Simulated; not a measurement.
# SrAl2O2: from a guess to a relaxed structure, part 4 of 4

The task: take a trial cell of SrAl2O2 to zero force and stress.

DFT PBE, scalar-relativistic, plane waves, PAW.

**7. A further run, with the input changed**

The input, input.yaml:

```yaml
crystal:
  lattice:
    - [3.7933373888, 0.0, 0.0]
    - [0.0, 3.7933373888, 0.0]
    - [0.0, 0.0, 6.9994651773]
  atoms:
    - { symbol: Sr, position: [0.0, 0.0, 0.0] }
    - { symbol: Al, position: [0.0, 0.5, 0.5] }
    - { symbol: Al, position: [0.5, 0.0, 0.5] }
    - { symbol: O, position: [0.0, 0.0, 0.5] }
    - { symbol: O, position: [0.5, 0.5, 0.0] }
basis:
  ecutwfc: 420
kpoints:
  mp_grid: { grid: [10, 10, 6] }
hamiltonian:
  xc: pbe
scf:
  occupations: { method: gaussian, width: 0.1 }
  convergence: { dr2_threshold: 0.0001 }
output:
  forces: true
  eigenvalues: true
  stress: true
```

Run with:

```sh
> dft run input.yaml --threads 1 --pin off --max-ram 2560MiB --backend cpu --events-out ev --progress --plain --runs-dir out
```

The program printed, cut to the lines that bear on the results:

```text
Warning: scf.convergence.dr2_threshold = 1e-4 eV is looser than this run's default, which is 1e-7 eV or tighter. The error in the forces grows as the threshold's square root, so leave the key out unless less accurate forces are enough
Warning: output.stress: scf.convergence.dr2_threshold = 1e-4 eV is looser than the 5e-10 eV advised for a printed stress (1e-10 eV for each atom of the cell: 5). What an SCF threshold leaves in a stress goes as its square root, and in the free energy as the threshold itself, and one [...]
Warning: RAYON_NUM_THREADS=1 ignored (pool sized by the plan → 1); use --threads N
[...]
Pseudopotentials: kind: paw
[...]
--- Forces (eV/Å), atoms counted from 1 ---
  atom   1  Sr     0.00000000     0.00000000     0.00000000
  atom   2  Al    -0.00000000     0.00000000     0.00000000
  atom   3  Al    -0.00000000    -0.00000000     0.00000000
  atom   4  O      0.00000000     0.00000000     0.00000000
  atom   5  O      0.00000000     0.00000000     0.00000000
[...]
--- Stress (GPa, compression-positive) ---
        0.034481       0.000000       0.000000
        0.000000       0.034481       0.000000
        0.000000       0.000000      -0.004272
  P = ⅓ Tr σ = 0.0216 GPa (0.216 kbar)
--- Band table (eV; the first three rows and the last of 84) ---
  k-point 0: bands = ["-28.8360", "-16.1507", "-11.0957", "-10.5943", "-10.5943", "-10.0666", "-2.5619", "-2.5619", "-1.0410", "0.0649", "3.9465", "4.6748", "4.6748", "6.8200", "7.2610", "7.3804", "9.3175", "9.9469", "9.9469"]
[...]
```

Wall time 14 s (1 thread of Intel Xeon at 2.70GHz, shared host); peak memory 0.43 GiB.

**8. Can this result be trusted?**

The program finished normally, with warnings (force scf threshold loose, published levels not confirmed, stress scf threshold loose). Its log warns: «scf.convergence.dr2_threshold = 1e-4 eV is looser than this run's default, which is 1e-7 eV or tighter. The error in the forces grows as the threshold's square root ...»

Look at the input: scf.convergence.dr2_threshold is 0.0001. With so loose a criterion, "converged" says little: forces and stress carry the leftover error to first order.

The way back: delete scf.convergence.dr2_threshold (the default then holds).

```
    run     ending  energy change  pressure (GPa)  gap (eV)  force (eV/Å)  cycles  time
 step 6  converged              0             0.0      0.00          0.00       -  72 s
altered  converged   0.0 meV/atom             0.0      0.00          0.00       6  14 s
```

Same state: the changed convergence setting leaves the energy within 0.5 meV/atom.

**9. Summary of results**

The summary covers parts 1 to 4. Changes of volume or cell count from the first structure of part 1.

| quantity | value |
| --- | --- |
| symmetry at the end (tolerance 0.05 Å) | space group P4/mmm (No. 123) |
| conventional cell | a = 3.793 Å, b = 3.793 Å, c = 6.999 Å, α = 90.00°, β = 90.00°, γ = 90.00° |
| volume | 20.14 Å³/atom |
| energy over the elements (uncorrected; H, N, O, F and Cl as molecules) | -0.95 eV/atom |
| gap on the mesh | none (metal) |

In words: The space group P4/mmm (No. 123) is kept, and the volume per atom grows by 12.0 % from the first guess. A negative formation energy is needed for stability but isn't enough; other structures and compounds were not set against it here. No finished test with a distortion of lower symmetry is shown, so the end may be a saddle point. Some metallic runs here have no spin polarisation while others do, so their energies compare only roughly. Other magnetic orders were not searched.
